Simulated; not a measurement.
**H3OSb: rigid scan of one bond length in Python**

How does the energy of H3OSb change as one bond is stretched? The task is a rigid scan of one bond length, for H3OSb. SMILES: [OH][SbH2].

Program: an electronic-structure code through its Python package. Level of theory: CCSD(T)/def2-TZVP. These are calculated values, not measurements.

### 1 Starting point

Bond lengths: O1–Sb2 2.070 Å, O1–H3 0.976 Å, Sb2–H4 1.685 Å, Sb2–H5 1.750 Å. Angles: O1–Sb2–H4 92.4°, O1–Sb2–H5 92.6°, H4–Sb2–H5 91.4°, Sb2–O1–H3 101.0°.

No structure file is read: the coordinates are typed or built in the script.

### 2 The code

scan_h3osb.py reads:

```python
"""Potential curve of H3OSb along one bond."""

import warnings

import dft
import matplotlib.pyplot as plt
import numpy as np


def main() -> None:
    warnings.simplefilter("ignore", dft.DeckWarning)

    mol = (
        dft.Crystal.molecule()
        .atom("O", [0.7482, -0.7165, 0.8119])
        .atom("Sb", [0.1056, 0.2419, -0.9068])
        .atom("H", [0.3907, -1.6138, 0.6691])
        .atom("H", [-1.5062, 0.1867, -0.4197])
        .atom("H", [0.3117, 1.8281, -0.1959])
    )

    symbols = [site.symbol for site in mol.cartesian_sites]
    start = np.array([site.position_ang for site in mol.cartesian_sites])
    axis = (start[2] - start[0]) / np.linalg.norm(start[2] - start[0])
    moving = [2]
    lengths, energies = [0.859, 0.898, 0.937, 0.976, 1.015, 1.055, 1.094, 1.152], []
    for length in lengths:
        xyz = start.copy()
        xyz[moving] += (length - np.linalg.norm(start[2] - start[0])) * axis
        point = dft.Crystal.molecule()
        for symbol, xyz in zip(symbols, xyz):
            point = point.atom(symbol, xyz.tolist())
        calculation = point.calculation().basis(gaussian="def2-TZVP").correlation("ccsd_t")
        r = calculation.run(threads=1).report
        energies.append(r["free_energy_ev"])
        print(f"r = {length:6.3f} A  E = {energies[-1]:.5f} eV  <S^2> = {abs(r['mean_field']['state']['spin_squared']):.3f}")

    # quartic fit about the minimum
    fit = np.polynomial.Polynomial.fit(lengths, np.array(energies) - min(energies), 4).convert()
    roots = [r.real for r in fit.deriv().roots() if abs(r.imag) < 1e-9 and fit.deriv(2)(r.real) > 0]
    r_e = min(roots, key=lambda r: abs(r - lengths[int(np.argmin(energies))]))
    print(f"minimum of the fit at {r_e:.4f} A, force constant {fit.deriv(2)(r_e):.2f} eV/A^2")
    plt.figure(figsize=(4.5, 3))
    plt.plot(lengths, np.array(energies) - min(energies), "o-")
    plt.xlabel("bond length (A)")
    plt.ylabel("E - E(min) (eV)")
    plt.tight_layout()
    plt.savefig("scan.png", dpi=100)


if __name__ == "__main__":
    main()
```

### 3 What the engine is handed

The engine receives this input (first run):

```yaml
crystal:
  periodic: [false, false, false]
  atoms:
    - { symbol: O, position_ang: [0.7482, -0.7165, 0.8119] }
    - { symbol: Sb, position_ang: [0.1056, 0.2419, -0.9068] }
    - { symbol: H, position_ang: [0.4336830345406405, -1.5059155891096034, 0.6862691673633663] }
    - { symbol: H, position_ang: [-1.5062, 0.1867, -0.4197] }
    - { symbol: H, position_ang: [0.3117, 1.8281, -0.1959] }
basis:
  gaussian:
    orbitals: def2-TZVP
correlation:
  method: ccsd_t
```

### 4 Launch

Command:

```bash
$ python scan_h3osb.py
```

Standard output:

```text
r =  0.859 A  E = -8612.03401 eV  <S^2> = 0.000
r =  0.898 A  E = -8612.27535 eV  <S^2> = 0.000
r =  0.937 A  E = -8612.39501 eV  <S^2> = 0.000
r =  0.976 A  E = -8612.42074 eV  <S^2> = 0.000
r =  1.015 A  E = -8612.37437 eV  <S^2> = 0.000
r =  1.055 A  E = -8612.27000 eV  <S^2> = 0.000
r =  1.094 A  E = -8612.12685 eV  <S^2> = 0.000
r =  1.152 A  E = -8611.86134 eV  <S^2> = 0.000
minimum of the fit at 0.9687 A, force constant 49.97 eV/A^2
```

Wall time 70 s (1 thread of Arm Neoverse V2, shared host); peak memory 0.51 GiB.

### 5 What changed from run to run

The engine's inputs for some of the other runs:

Run 2, against run 1:

```diff
@@ -6 +6 @@
-    - { symbol: H, position_ang: [0.4336830345406405, -1.5059155891096034, 0.6862691673633663] }
+    - { symbol: H, position_ang: [0.4194034517083762, -1.5417563434463608, 0.6805653228082689] }
```

Run 3, against run 1:

```diff
@@ -6 +6 @@
-    - { symbol: H, position_ang: [0.4336830345406405, -1.5059155891096034, 0.6862691673633663] }
+    - { symbol: H, position_ang: [0.4051238688761119, -1.5775970977831182, 0.6748614782531714] }
```

Run 7, against run 1:

```diff
@@ -6 +6 @@
-    - { symbol: H, position_ang: [0.4336830345406405, -1.5059155891096034, 0.6862691673633663] }
+    - { symbol: H, position_ang: [0.3476393943975095, -1.72187910883109, 0.651899847608292] }
```

Lines on the test bed's own set-up are left out of the output.

### 6 Run by run

The 8 runs, in the order started:

```csv
run,distance (Å),energy from run 4 (eV),iterations in all,CPU time (s)
1,0.86,0.3867,39,8.7
2,0.90,0.1454,39,8.8
3,0.94,0.0257,39,8.6
4,0.98,0.0000,54,8.8
5,1.01,0.0464,60,8.8
6,1.05,0.1507,36,8.5
7,1.09,0.2939,52,8.7
8,1.15,0.5594,54,8.7
```

### 7 What came out

```
                        quantity     value
bond length at the fit's minimum  0.9687 Å
                   runs compared         8
                 range of energy  0.559 eV
      lowest point, distance (Å)      0.98
```

In words: The lowest point, at 0.98, lies inside the range. The ends stand 0.387 and 0.559 eV above it. The distance scanned is the script's pair 0, 2. Caveats:
- The rest of the molecule is held rigid at a force-field or estimated start geometry, and the basis set is modest; single-reference methods fail as a bond breaks.
- def2 sets replace the cores of elements past krypton by effective core potentials.
- The orbitals are restricted, so S² is zero by construction.
